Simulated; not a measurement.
# Ba2Br: what a guessed cell relaxes into

Aim: relax a trial structure of Ba2Br and see where it ends.

Method: DFT PBE, scalar-relativistic, plane waves, PAW.

2 further runs of the same task are left out: 1 that didn't finish, 1 set aside as unsound or not needed.

## 1. The structure to begin with

The structure is cubic, space group Fm-3m (No. 225). The conventional cell has a = 7.626 Å, b = 7.626 Å, c = 7.626 Å, α = 90.00°, β = 90.00°, γ = 90.00°. Ba (site symmetry -43m) is surrounded by 4 Br at 3.30 Å. Around Br (site symmetry m-3m) lie 8 Ba at 3.30 Å.

As a file:

```
CELL_PARAMETERS angstrom
0.00000 3.81276 3.81276
3.81276 0.00000 3.81276
3.81276 3.81276 0.00000
ATOMIC_POSITIONS crystal
Ba 0.25000 0.25000 0.25000
Ba 0.75000 0.75000 0.75000
Br 0.00000 0.00000 0.00000
```

The cell is invented: random cell by space group and Wyckoff sites (Fm-3m, No. 225). Its size is a rough estimate.

## 2. Probe: one point on a coarse mesh

Input file input.yaml:

```yaml
crystal:
  lattice:
    - [0.0, 3.81276308, 3.81276308]
    - [3.81276308, 0.0, 3.81276308]
    - [3.81276308, 3.81276308, 0.0]
  atoms:
    - { symbol: Ba, position: [0.25, 0.25, 0.25] }
    - { symbol: Ba, position: [0.75, 0.75, 0.75] }
    - { symbol: Br, position: [0.0, 0.0, 0.0] }
basis:
  ecutwfc: 420
kpoints:
  mp_grid: { grid: [4, 4, 4] }
hamiltonian:
  xc: pbe
scf:
  occupations: { method: gaussian, width: 0.1 }
  lower_state_search: "off"
output:
  forces: true
  stress: true
  eigenvalues: true
```

The run is started by

```sh
dft run input.yaml --threads 1 --pin off --max-ram 2048MiB --backend cpu --events-out ev --progress --plain --runs-dir out
```

Output, shortened:

```text
Warning: RAYON_NUM_THREADS=1 ignored (pool sized by the plan → 1); use --threads N
[...]
Pseudopotentials: kind: paw
Pseudopotential: Ba, paw, valence charge 10, recommended cutoff 420 eV (normal), Ba.paw
Pseudopotential: Br, paw, valence charge 7, recommended cutoff 420 eV (normal), Br.paw
Functional definition: PBE
[...]
Crystal: 3 atoms, lattice volume = 110.854 Å³
Basis set: ecut = 420 eV, 2109 PW (Γ), exchange–correlation on 80×80×80 points (8 copies of the dense FFT grid, shifted against one another)
Bands: 18, of which v1, the nominal top of the filled ones, is band 14 counted from 1 (13 counted from 0)
Symmetry: 48 space group operations
Space group: Fm-3m (ITA 225), of the structure as read, at distance tolerance 4.8e-5 Å
k-points: 8 of 64
[...]
SCF iter   1: F=—  HF=-14684.435171 eV  |F-HF|=—  |Δ(HF+E_count)|=         —  Δρ=2.54e-3  dr2=1.03e-2  ethr=1.77e-3  ⟨swp⟩=7.9  Hψ=860  notcnv=0
[...]
SCF iter   6: F=-14684.434468 eV  HF=-14684.434468 eV  |F-HF|=1.04e-8  |Δ(HF+E_count)|=   1.04e-6  Δρ=4.71e-6  dr2=1.70e-8  ethr=3.70e-10  ⟨swp⟩=5.2  Hψ=818  notcnv=0
[...]
SCF converged after 6 iterations
Free energy (F): -14684.434468 eV
[...]
E sigma→0 (E₀):  -14684.429917 eV
Entropy (-TS):   -0.009103 eV (-3.034 meV/atom)
Fermi energy:    9.435540 eV
[...]
--- Forces (eV/Å), atoms counted from 1 ---
  atom   1  Ba    -0.00000000    -0.00000000    -0.00000000
  atom   2  Ba     0.00000000     0.00000000    -0.00000000
  atom   3  Br    -0.00000000    -0.00000000    -0.00000000
[...]
--- Stress (GPa, compression-positive) ---
        3.390787      -0.000000      -0.000000
       -0.000000       3.390787       0.000000
        0.000000       0.000000       3.390787
  P = ⅓ Tr σ = 3.3908 GPa (33.908 kbar)
--- Band table (eV; the first three rows and the last of 8) ---
  k-point 0: bands = ["-19.6896", "-19.4080", "-8.2461", "-5.1764", "-5.1764", "-5.1764", "-4.5057", "-4.5057", "-4.5057", "3.1672", "3.1672", "3.1672", "7.8559", "8.6832", "8.6832", "11.2701", "11.2701", "11.2701"]
[...]
```

Run time: 1.4 s. Hardware: 1 thread of Arm Neoverse V2, shared host; peak memory 0.39 GiB.

Read-out: pressure 3.4 GPa, largest force 0.00 eV/Å, gap on this mesh none (metal). A cheap, loose relaxation comes first.

## 3. Rough relaxation on the coarse mesh

input.yaml, as its differences from that of step 2:

```diff
@@ -22 +22,6 @@
   eigenvalues: true
+relax:
+  adjacent_minimum: "off"
+  f_tol: 0.04
+  max_steps: 70
+  cell: { stress_tol: 0.4 }
```

The run is started by

```sh
dft run input.yaml --threads 1 --pin off --max-ram 2048MiB --backend cpu --events-out ev --progress --plain --runs-dir out
```

Output:

```text
Warning: RAYON_NUM_THREADS=1 ignored (pool sized by the plan → 1); use --threads N
Engine: dft, aarch64-unknown-linux-gnu
Pseudopotentials: kind: paw
Pseudopotential: Ba, paw, valence charge 10, recommended cutoff 420 eV (normal), Ba.paw
Pseudopotential: Br, paw, valence charge 7, recommended cutoff 420 eV (normal), Br.paw
Functional definition: PBE
  parameter kappa = 0.804
  parameter beta = 0.06672455060314922
  exchange = pbe_x(kappa = kappa, mu = beta*pi^2/3)
  correlation = pbe_c(beta = beta)
Crystal: 3 atoms, lattice volume = 110.854 Å³
Basis set: ecut = 420 eV, 2109 PW (Γ), exchange–correlation on 80×80×80 points (8 copies of the dense FFT grid, shifted against one another)
Bands: 18, of which v1, the nominal top of the filled ones, is band 14 counted from 1 (13 counted from 0)
Symmetry: 48 space group operations
Space group: Fm-3m (ITA 225), of the structure as read, at distance tolerance 4.8e-5 Å
k-points: 8 of 64
Non-local potential: Ba, projectors of the file, l = 0: 3, l = 1: 2, l = 2: 2, l = 3: 2
Non-local potential: Br, projectors of the file, l = 0: 2, l = 1: 2, l = 2: 2
PAW form: soft (Blöchl's): semilocal exchange-correlation on the pseudo side does not see the compensation charge
PAW one-centre angular grid: Ba, 194 points (default); XC on 64 Gauss nodes
PAW one-centre angular grid: Br, 110 points (default); XC on 64 Gauss nodes
Initial density: superposition of atomic densities (neutral atoms: chi_scale 0, normalization atom), corrected by the library's trained network
Initial wavefunctions: pseudopotential atomic-orbital guess
Functional: x = pbe(κ = 0.804, μ = 0.2195149727645171), c = pbe(β = 0.06672455060314922)
SCF iter   1: F=—  HF=-14684.435171 eV  |F-HF|=—  |Δ(HF+E_count)|=         —  Δρ=2.54e-3  dr2=1.03e-2  ethr=1.77e-3  ⟨swp⟩=7.9  Hψ=860  notcnv=0
preconditioner: auto → none  [insulator: Δε(μ)=0.147 eV  Ē_g=11.235 eV  σ=0.100 eV  W_gap=0.67  n_scr=14 (ndim 8)  ℏωp=16.2 eV  f_vac=0.000  D(μ)=1.90/eV (n_scr^D=14)  ε∞_Penn≈3.1]
SCF iter   2: F=—  HF=-14684.434047 eV  |F-HF|=—  |Δ(HF+E_count)|=   1.12e-3  Δρ=1.20e-3  dr2=1.24e-3  ethr=3.81e-5  ⟨swp⟩=2.0  Hψ=286  notcnv=0
SCF iter   3: F=—  HF=-14684.434262 eV  |F-HF|=—  |Δ(HF+E_count)|=   2.15e-4  Δρ=5.89e-4  dr2=2.35e-4  ethr=4.61e-6  ⟨swp⟩=2.0  Hψ=228  notcnv=0  defer=1
SCF iter   4: F=—  HF=-14684.434442 eV  |F-HF|=—  |Δ(HF+E_count)|=   1.81e-4  Δρ=2.27e-4  dr2=3.97e-5  ethr=8.71e-7  ⟨swp⟩=2.4  Hψ=243  notcnv=0  defer=1
SCF iter   5: F=—  HF=-14684.434467 eV  |F-HF|=—  |Δ(HF+E_count)|=   2.52e-5  Δρ=4.22e-5  dr2=1.36e-6  ethr=1.47e-7  ⟨swp⟩=3.0  Hψ=247  notcnv=0  defer=1
SCF iter   6: F=-14684.434468 eV  HF=-14684.434468 eV  |F-HF|=1.04e-8  |Δ(HF+E_count)|=   1.04e-6  Δρ=4.69e-6  dr2=1.69e-8  ethr=3.70e-10  ⟨swp⟩=5.2  Hψ=849  notcnv=0
SCF 1 converged in 6 iterations: F = -14684.434468 eV  dr2 = 1.69e-8
relax step   1: F+E_penalty+E_count = -14684.43446846 eV  Δ(F+E_penalty+E_count) = +0.000e0 eV  max|allowed force component| = 9.252e-18 eV/Å  Δτ_max = 0.0000 Å  P = +3.391 GPa  Ω = 110.854 Å³  (6 SCF iters, dr2 threshold 1.00e-7 eV, accepted)
Crystal: 3 atoms, lattice volume = 122.455 Å³
Basis set: ecut = 420 eV, 2421 PW (Γ), exchange–correlation on 80×80×80 points (8 copies of the dense FFT grid, shifted against one another)
Initial density: handed on by an earlier stage of this run
Initial wavefunctions: those handed on with the density
iter 1 solved again at ethr=1.62e-4 eV; its pass at ethr=3.10e-3 eV (dr2=4.36e-2 eV) is discarded
SCF iter   1: F=—  HF=-14684.590677 eV  |F-HF|=—  |Δ(HF+E_count)|=         —  Δρ=3.57e-3  dr2=4.46e-2  ethr=1.62e-4  ⟨swp⟩=1.8  Hψ=1000  notcnv=0
preconditioner: auto → none  [insulator: Δε(μ)=0.109 eV  Ē_g=11.142 eV  σ=0.100 eV  W_gap=0.52  n_scr=14 (ndim 8)  ℏωp=15.4 eV  f_vac=0.000  D(μ)=3.11/eV (n_scr^D=14)  ε∞_Penn≈2.9]
SCF iter   2: F=—  HF=-14684.575576 eV  |F-HF|=—  |Δ(HF+E_count)|=   1.51e-2  Δρ=1.76e-3  dr2=3.61e-3  ethr=1.62e-4  ⟨swp⟩=2.0  Hψ=241  notcnv=0
SCF iter   3: F=—  HF=-14684.574810 eV  |F-HF|=—  |Δ(HF+E_count)|=   7.66e-4  Δρ=6.45e-4  dr2=4.20e-4  ethr=1.34e-5  ⟨swp⟩=2.0  Hψ=293  notcnv=0
SCF iter   4: F=—  HF=-14684.574818 eV  |F-HF|=—  |Δ(HF+E_count)|=   8.87e-6  Δρ=1.23e-4  dr2=1.27e-5  ethr=1.55e-6  ⟨swp⟩=2.4  Hψ=251  notcnv=0
SCF iter   5: F=—  HF=-14684.574820 eV  |F-HF|=—  |Δ(HF+E_count)|=   1.33e-6  Δρ=1.68e-5  dr2=1.54e-7  ethr=1.11e-9  ⟨swp⟩=7.5  Hψ=975  notcnv=0
SCF iter   6: F=-14684.574820 eV  HF=-14684.574820 eV  |F-HF|=9.55e-10  |Δ(HF+E_count)|=   2.25e-7  Δρ=1.45e-6  dr2=1.94e-9  ethr=5.69e-10  ⟨swp⟩=3.0  Hψ=626  notcnv=0
SCF 2 converged in 6 iterations: F = -14684.574820 eV  dr2 = 1.94e-9
relax step   2: F+E_penalty+E_count = -14684.57482001 eV  Δ(F+E_penalty+E_count) = -1.404e-1 eV  max|allowed force component| = 6.785e-17 eV/Å  Δτ_max = 0.0000 Å  P = +0.746 GPa  Ω = 122.455 Å³  energy of the carried Pulay correction = -3.453e-4 eV  (6 SCF iters, dr2 threshold 3.00e-7 eV, accepted)
Crystal: 3 atoms, lattice volume = 126.177 Å³
Basis set: ecut = 420 eV, 2445 PW (Γ), exchange–correlation on 80×80×80 points (8 copies of the dense FFT grid, shifted against one another)
iter 1 solved again at ethr=1.54e-5 eV; its pass at ethr=3.10e-3 eV (dr2=4.15e-3 eV) is discarded
SCF iter   1: F=—  HF=-14684.586833 eV  |F-HF|=—  |Δ(HF+E_count)|=         —  Δρ=1.13e-3  dr2=4.68e-3  ethr=1.54e-5  ⟨swp⟩=2.0  Hψ=1033  notcnv=0
preconditioner: auto → Kerker (q_TF=auto, 2.110 Å⁻¹)  [metal: Δε(μ)=0.106 eV  Ē_g=11.072 eV  σ=0.100 eV  W_gap=0.49  n_scr=14 (ndim 8)  ℏωp=15.1 eV  f_vac=0.000  D(μ)=3.57/eV (n_scr^D=26)]
SCF iter   2: F=—  HF=-14684.585764 eV  |F-HF|=—  |Δ(HF+E_count)|=   1.07e-3  Δρ=6.52e-4  dr2=1.77e-3  ethr=1.54e-5  ⟨swp⟩=1.8  Hψ=157  notcnv=0
SCF iter   3: F=—  HF=-14684.585210 eV  |F-HF|=—  |Δ(HF+E_count)|=   5.54e-4  Δρ=2.28e-4  dr2=9.73e-5  ethr=6.56e-6  ⟨swp⟩=2.0  Hψ=211  notcnv=0
SCF iter   4: F=—  HF=-14684.585196 eV  |F-HF|=—  |Δ(HF+E_count)|=   1.38e-5  Δρ=6.81e-5  dr2=1.20e-5  ethr=3.60e-7  ⟨swp⟩=2.0  Hψ=234  notcnv=0
SCF iter   5: F=—  HF=-14684.585193 eV  |F-HF|=—  |Δ(HF+E_count)|=   2.99e-6  Δρ=1.99e-5  dr2=9.47e-7  ethr=4.44e-8  ⟨swp⟩=2.0  Hψ=248  notcnv=0
SCF iter   6: F=-14684.585193 eV  HF=-14684.585193 eV  |F-HF|=1.69e-8  |Δ(HF+E_count)|=   1.43e-7  Δρ=3.70e-6  dr2=4.92e-8  ethr=1.11e-9  ⟨swp⟩=7.9  Hψ=840  notcnv=0
SCF 3 converged in 6 iterations: F = -14684.585193 eV  dr2 = 4.92e-8
relax step   3: F+E_penalty+E_count = -14684.58519296 eV  Δ(F+E_penalty+E_count) = -1.037e-2 eV  max|allowed force component| = 5.243e-17 eV/Å  Δτ_max = 0.0000 Å  P = +0.174 GPa  Ω = 126.177 Å³  energy of the carried Pulay correction = -4.489e-4 eV  (6 SCF iters, dr2 threshold 3.00e-7 eV, accepted)
Initial wavefunctions: pseudopotential atomic-orbital guess (no wavefunctions were taken with the density)
iter 1 solved again at ethr=9.21e-7 eV; its pass at ethr=3.10e-3 eV (dr2=2.49e-4 eV) is discarded
SCF iter   1: F=—  HF=-14684.585622 eV  |F-HF|=—  |Δ(HF+E_count)|=         —  Δρ=3.95e-5  dr2=3.08e-7  ethr=9.21e-7  ⟨swp⟩=3.0  Hψ=1280  notcnv=0
eigensolver tolerance schedule: the retry pair's looser diagonalisation over-reported the residual by 806.96 of it (diagonalisation noise at 0.32 of the residual, at the tolerance the schedule requests for it); recorded, not acted on — ethr = c·dr2/N_el stays at c = 1.0e-1
preconditioner: auto → Kerker (q_TF=auto, 2.110 Å⁻¹)  [metal: Δε(μ)=0.108 eV  Ē_g=11.057 eV  σ=0.100 eV  W_gap=0.49  n_scr=14 (ndim 8)  ℏωp=15.1 eV  f_vac=0.000  D(μ)=3.52/eV (n_scr^D=26)]
SCF iter   2: F=—  HF=-14684.585621 eV  |F-HF|=—  |Δ(HF+E_count)|=   1.09e-6  Δρ=2.18e-5  dr2=1.06e-7  ethr=1.14e-9  ⟨swp⟩=3.2  Hψ=332  notcnv=0
SCF iter   3: F=—  HF=-14684.585622 eV  |F-HF|=—  |Δ(HF+E_count)|=   5.36e-7  Δρ=1.31e-6  dr2=5.87e-9  ethr=3.94e-10  ⟨swp⟩=2.0  Hψ=240  notcnv=0
SCF iter   4: F=-14684.585622 eV  HF=-14684.585622 eV  |F-HF|=6.18e-10  |Δ(HF+E_count)|=  8.02e-10  Δρ=5.63e-7  dr2=1.42e-9  ethr=7.11e-12  ⟨swp⟩=6.1  Hψ=636  notcnv=0
SCF 4 converged in 4 iterations: F = -14684.585622 eV  dr2 = 1.42e-9
relax step   4: F+E_penalty+E_count = -14684.58562188 eV  Δ(F+E_penalty+E_count) = -4.289e-4 eV  max|allowed force component| = 4.934e-17 eV/Å  Δτ_max = 0.0000 Å  P = +0.175 GPa  Ω = 126.177 Å³  stress off target by 1.75e-1 GPa  SCF on the basis re-selected at this cell (its energy is not comparable with the rows above)  (4 SCF iters)
basis re-selected at this cell: Δ(F+E_penalty+E_count) = -4.289e-4 eV, ΔP = +0.001 GPa vs the last step (what re-selecting the basis moved, of the pressure what is left beyond the Pulay correction that the steps carried, after the strain that the cell walked since its last selection, with what the two solves' SCF thresholds leave and, on support functions, any second-order correction that the steps lacked; it is no measure of the basis error at this ecutwfc). This SCF's stress stands 1.75e-1 GPa from its target on what of the cell is left free (relax.cell.stress_tol is 4.00e-1 GPa) and its largest allowed force component is 4.93e-17 eV/Å (relax.f_tol is 4.00e-2 eV/Å): within both
SCF converged after 4 iterations
Free energy (F): -14684.585622 eV
Harris-Foulkes:  -14684.585622 eV  (|F-HF|=6.18e-10)
Internal energy: -14684.568013 eV  (E = F + TS)
E sigma→0 (E₀):  -14684.576817 eV
Entropy (-TS):   -0.017609 eV (-5.870 meV/atom)
Fermi energy:    8.101570 eV
--- Per-component energies (eV) ---
  E_band       = -141.336589
  E_kinetic    = 471.027525
  E_local      = -878.653167  (includes V_loc(G=0)·N_el)
  E_nonlocal   = 184.457864
  E_hartree    = 269.866205
  E_xc         = -600.345865
  E_vxc        = -374.732149  (∫ρ·V_xc dr)
  E_paw        = -12698.414714  (= ΣΔE_a)
  E_vpaw       = -83.168478  (= ΣTr[D̂ρ^β])
  E_aug_tail   = -0.000004  (compensation charges beyond the density's cutoff)
  E_ewald      = -1432.505858
  E_smearing   = -0.017609  (= −TS)
  E_closure    = 0.000000  (closes the sum)
  Σ components = -14684.585622   (vs F -14684.585622, Δ=0.00e0)
--- Forces (eV/Å), atoms counted from 1 ---
  atom   1  Ba    -0.00000000    -0.00000000    -0.00000000
  atom   2  Ba     0.00000000     0.00000000     0.00000000
  atom   3  Br    -0.00000000     0.00000000     0.00000000
  max |Σ_I F_I| component: 1.85e-17 eV/Å
--- Stress (GPa, compression-positive) ---
        0.175282      -0.000000      -0.000000
       -0.000000       0.175282       0.000000
       -0.000000       0.000000       0.175282
  P = ⅓ Tr σ = 0.1753 GPa (1.753 kbar)
--- Band table (eV; the first three rows and the last of 8) ---
  k-point 0: bands = ["-21.1495", "-20.9813", "-9.2701", "-6.5478", "-6.5478", "-6.5478", "-6.0657", "-6.0657", "-6.0657", "2.2196", "2.2196", "2.2196", "6.3338", "7.5652", "7.5652", "9.6768", "9.6768", "9.6768"]
  k-point 1: bands = ["-21.1239", "-21.0050", "-9.3320", "-6.5000", "-6.4898", "-6.4898", "-6.1489", "-6.1489", "-6.0612", "2.2722", "2.3221", "2.3221", "7.2104", "8.0098", "8.0098", "8.9425", "9.7296", "9.7296"]
  k-point 2: bands = ["-21.0637", "-21.0633", "-9.3943", "-6.3645", "-6.3489", "-6.3489", "-6.3148", "-6.3148", "-6.1501", "2.3895", "2.4307", "2.4307", "7.9917", "8.8025", "8.8025", "9.0310", "9.8871", "9.8871"]
  k-point 7: bands = ["-21.0623", "-21.0623", "-9.4459", "-6.7309", "-6.4264", "-6.3480", "-6.3480", "-5.9503", "-5.9432", "2.3786", "2.3786", "2.6095", "7.4734", "8.3196", "8.3196", "9.2285", "9.7770", "9.7770"]
--- Relaxed structure (3 steps of the walk, 3 accepted, 1 SCFs on fresh bases) ---
  F+E_penalty+E_count = -14684.58562188 eV   max|allowed force component| = 4.934e-17 eV/Å   (the final SCF, on the basis selected at the relaxed cell)
  cell:  # Å, volume = 126.1769 Å³
    - [-1.7833802115134564e-33, 3.98091851679513, 3.98091851679513]
    - [3.98091851679513, -2.9935310693261586e-34, 3.98091851679513]
    - [3.98091851679513, 3.98091851679513, -2.9935310693261586e-34]
  atoms:
    - { symbol: Ba, position: [0.25, 0.25, 0.25] }
    - { symbol: Ba, position: [0.75, 0.75, 0.75] }
    - { symbol: Br, position: [1.010188421318404e-33, -8.018234939965273e-34, -7.402172812677318e-34] }
```

It took 5.5 s on 1 thread of Arm Neoverse V2, shared host; peak memory 0.41 GiB.

Relaxation path:

```csv
step,E - E(step 1) (eV/cell),largest force component (eV/Å),pressure (GPa),volume (Å³)
1,0.0000,0.0000,3.39,110.85
2,-0.1404,0.0000,0.75,122.46
3,-0.1507,0.0000,0.17,126.18
4,-0.1512,0.0000,0.18,126.18
```

Step 1 is the start. Step 4 repeats the geometry before it on a plane-wave basis chosen anew for that cell, so its energy need not be comparable with the rows above.

Lengths and angles in the start's conventional setting:

|  | before | after | change |
| --- | --- | --- | --- |
| a (Å) | 7.626 | 7.962 | +4.4 % |
| b (Å) | 7.626 | 7.962 | +4.4 % |
| c (Å) | 7.626 | 7.962 | +4.4 % |
| volume (Å³/atom) | 36.95 | 42.06 | +13.8 % |
| shortest distance (Å) | 3.302 | 3.448 | +4.4 % |
| space group (0.01 Å) | Fm-3m | Fm-3m | same |

The run keeps the 48 symmetry operations of the start, so it could not have lowered the symmetry.

(Part 1 of 2 ends here.)
